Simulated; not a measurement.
# Cr (diamond type): how the settings move a single-point run

Question: which choices in the input matter for Cr (diamond type)?

Method: reference: DFT, PBEsol, PAW with the program's default frozen-core files, scalar-relativistic.

1 further run of the same task is left out (it didn't finish). Runs told in other sessions of the task aren't counted.

## (1) The starting structure

The structure is cubic, space group Fd-3m (No. 227). Conventional cell: a = 5.010 Å, b = 5.010 Å, c = 5.010 Å, α = 90.00°, β = 90.00°, γ = 90.00°. Cr (site symmetry -43m) is surrounded by 4 Cr at 2.17 Å.

As a file:

```
CELL_PARAMETERS angstrom
0.00000 2.50516 2.50516
2.50516 0.00000 2.50516
2.50516 2.50516 0.00000
ATOMIC_POSITIONS crystal
Cr 0.87500 0.87500 0.87500
Cr 0.12500 0.12500 0.12500
```

## (2) Reference

Contents of input.yaml:

```yaml
crystal:
  lattice:
    - [0.0, 2.5051559131, 2.5051559131]
    - [2.5051559131, 0.0, 2.5051559131]
    - [2.5051559131, 2.5051559131, 0.0]
  atoms:
    - { symbol: Cr, position: [-0.125, -0.125, -0.125], spin: 2.0 }
    - { symbol: Cr, position: [0.125, 0.125, 0.125], spin: 2.0 }
magnetization:
  spin_polarized: true
kpoints:
  mp_grid: { grid: [14, 14, 14] }
  band_path:
    path:
      - [0.0, 0.0, 0.0]
      - [0.5, 0.0, 0.5]
      - [0.625, 0.25, 0.625]
      - [0.375, 0.375, 0.75]
      - [0.0, 0.0, 0.0]
      - [0.5, 0.5, 0.5]
      - [0.5, 0.25, 0.75]
      - [0.5, 0.0, 0.5]
    npoints: 8
scf:
  occupations: { method: fermi_dirac, width: 0.08 }
hamiltonian:
  xc: pbesol
  pseudopotentials: { kind: paw }
output:
  forces: true
  stress: true
  eigenvalues: true
  populations: true
  dos: { projected: true, de: 0.2, e_range: [-14, 8] }
  write_density: true
  write_potential: true
  elf: true
  volumetric_format: npy
```

Command:

```console
$ dft run input.yaml --threads 1 --pin off --max-ram 3072MiB --backend cpu --events-out ev --progress --plain --runs-dir out
```

From the output:

```text
[...]
Basis set: ecut = 420 eV, 609 PW (Γ), exchange–correlation on 48×48×48 points (8 copies of the dense FFT grid, shifted against one another)
[...]
Magnetic group: BNS 227.128 (UNI 1630), of the structure as read, at distance tolerance 3.2e-5 Å
k-points: 104 of 2744
[...]
SCF iter   1: F=—  HF=-6696.589766 eV  |F-HF|=—  |Δ(HF+E_count)|=         —  Δρ=1.50e-1 (↑1.50e-1 ↓4.49e-2)  dr2=4.58e0  dr2_m=2.23e0  M=1.579 μB ∫|m|=1.579 μB  β_m=0.30  ethr=3.10e-3  ⟨swp⟩=3.0  Hψ=15373  notcnv=0
[...]
preconditioner: auto → Kerker (q_TF=auto, 2.676 Å⁻¹)  [metal: Δε(μ)=0.002 eV  Ē_g=4.720 eV  σ=0.080 eV  W_gap=0.01  n_scr=14 (ndim 8)  ℏωp=22.9 eV  f_vac=0.000  D(μ)=3.79/eV (n_scr^D=58)]
[...]
SCF iter   2: F=—  HF=-6694.345780 eV  |F-HF|=—  |Δ(HF+E_count)|=    2.24e0  Δρ=9.10e-2 (↑9.10e-2 ↓4.13e-2)  dr2=1.14e0  dr2_m=1.12e0  M=1.522 μB ∫|m|=1.522 μB  β_m=0.51  ethr=3.10e-3  ⟨swp⟩=3.0  Hψ=9763  notcnv=0  defer=12
[...]
k-points: 104 of 2744 (time reversal used)
[...]
SCF iter   3: F=—  HF=-6694.032241 eV  |F-HF|=—  |Δ(HF+E_count)|=   1.21e-2  Δρ=1.66e-3 (↑1.66e-3 ↓1.66e-3)  dr2=1.42e-3  dr2_m=4.64e-4  M=-0.000 μB ∫|m|=4.024 μB  ethr=4.13e-6  ⟨swp⟩=1.0  Hψ=13112  notcnv=0
SCF iter   4: F=—  HF=-6694.032461 eV  |F-HF|=—  |Δ(HF+E_count)|=   2.20e-4  Δρ=1.45e-5 (↑1.45e-5 ↓1.45e-5)  dr2=2.34e-7  dr2_m=2.71e-8  M=-0.000 μB ∫|m|=3.930 μB  ethr=3.57e-6  ⟨swp⟩=1.0  Hψ=9780  notcnv=0
[...]
SCF converged after 2 iterations
Magnetization: -0.0000 μB (14.0000 up, 14.0000 down)
[...]
Free energy (F): -6694.032461 eV
[...]
E sigma→0 (E₀):  -6694.015283 eV
[...]
Fermi energy:    13.008148 eV
[...]
  P = ⅓ Tr σ = 7.4457 GPa (74.457 kbar)
[...]
```

Run time: 2 min. Hardware: 1 thread of Arm Neoverse V1, shared host; peak memory 0.63 GiB.

## (3) Variant: occupations.method cold, occupations.width 0.01, xc_grid 4

input.yaml: that of step 2 with these lines changed.

```diff
@@ -24,3 +24,3 @@
 scf:
-  occupations: { method: fermi_dirac, width: 0.08 }
+  occupations: { method: cold, width: 0.01 }
 hamiltonian:
@@ -33,6 +33,3 @@
   populations: true
-  dos: { projected: true, de: 0.2, e_range: [-14, 8] }
-  write_density: true
-  write_potential: true
-  elf: true
-  volumetric_format: npy
+basis:
+  xc_grid: 4
```

Command:

```console
$ dft run input.yaml --threads 1 --pin off --max-ram 3072MiB --backend cpu --events-out ev --progress --plain --runs-dir out
```

The program printed, cut to the lines that bear on the results:

```text
[...]
Pseudopotentials: kind: paw
Pseudopotential: Cr, paw, valence charge 14, recommended cutoff 420 eV (normal)
Functional definition: PBEsol
[...]
Crystal: 2 atoms, lattice volume = 31.444 Å³
Basis set: ecut = 420 eV, 609 PW (Γ), exchange–correlation on 96×96×96 points (64 copies of the dense FFT grid, shifted against one another)
Bands: 20, of which v1, the nominal top of the filled ones, is band 14 counted from 1 (13 counted from 0)
Symmetry: 48 space group operations
Space group: Fd-3m (ITA 227), of the structure as read, at distance tolerance 3.2e-5 Å
Magnetic group: BNS 227.128 (UNI 1630), of the structure as read, at distance tolerance 3.2e-5 Å
k-points: 104 of 2744
[...]
Starting moments: Σ|m| = 4 μB on 2 of 2 sites
[...]
SCF iter   1: F=—  HF=-6696.499177 eV  |F-HF|=—  |Δ(HF+E_count)|=         —  Δρ=1.45e-1 (↑1.45e-1 ↓4.11e-2)  dr2=4.55e0  dr2_m=1.99e0  M=1.730 μB ∫|m|=1.730 μB  β_m=0.30  ethr=3.10e-3  ⟨swp⟩=3.1  Hψ=15384  notcnv=0
[...]
spin=Collinear: Kerker preconditioning applied to the charge; magnetization (m = ρ↑ − ρ↓) channel mixes plain (no charge-response kernel on spin).
[...]
iteration 10: the input's own smearing fills from here on; a Gaussian of 0.01 eV has filled iterations ahead of it
[...]
Starting moments: Σ|m| = 4 μB on 2 of 2 sites; this step starts from the density that it was given
[...]
spin=Collinear: Kerker preconditioning applied to the charge; magnetization (m = ρ↑ − ρ↓) channel mixes plain (no charge-response kernel on spin).
[...]
WARN: the starting moments were not kept: 1 of 2 ended reversed and 1 kept their direction, counting a site from 0.1 of the cell's largest site moment. The largest reversed, site 1 (counted from 0, in the order of the report's site_moments_mub), started with +2.0 μB and closes at -1.8e0 [...]
this state was not tested for a lower state beside it, because cold or Methfessel-Paxton smearing, or corrected tetrahedra, fill the levels in a way that the test cannot read (fill_not_monotonic; see scf.lower_state_search)
NSCF: frozen V_eff on 57 k-points
SCF converged after 8 iterations
Magnetization: -0.0000 μB (14.0000 up, 14.0000 down)
Absolute magnetization: 3.9823 μB (∫|ρ↑−ρ↓|, with the PAW one-centre terms)
Spin contamination: 1.4304 ħ² per cell (⟨S²⟩ above its minimum at these occupations)
Per-site moments (μB) at R_I (Å): [(1.7598433573636139, 0.894930572738978), (-1.7598464937180824, 0.894930572738978)]
Free energy (F): -6694.016894 eV
[...]
E sigma→0 (E₀):  -6694.016900 eV
Entropy (-TS):   0.000020 eV (0.010 meV/atom)
Fermi energy:    12.980856 eV
[...]
--- Forces (eV/Å), atoms counted from 1 ---
  atom   1  Cr    -0.00000000     0.00000000    -0.00000000
  atom   2  Cr     0.00000000    -0.00000000     0.00000000
[...]
--- Stress (GPa, compression-positive) ---
        7.546876       0.000000       0.000000
        0.000000       7.546876      -0.000000
        0.000000      -0.000000       7.546876
  P = ⅓ Tr σ = 7.5469 GPa (75.469 kbar)
--- Band table (eV; the first three rows and the last of 208) ---
[... band rows left out ...]
[...]
--- Löwdin populations: 2 sites ---
  site symbol       q [e]    m [muB]
     0     Cr     13.9680     2.2825
     1     Cr     13.9680    -2.2825
  spilling = 0.002285 (of n_electrons = 28.000000)
```

Run time: 91 s. Hardware: 1 thread of Arm Neoverse V1, shared host; peak memory 0.65 GiB.

Changing the smearing and numerical grids moves the energy by -0.8 meV/atom (σ→0 values), and the absolute moment goes from 3.93 to 3.98 μB. Its first SCF ended 0.190 eV higher; the search for a lower state found the one reported.

[end of part 1 of 2]
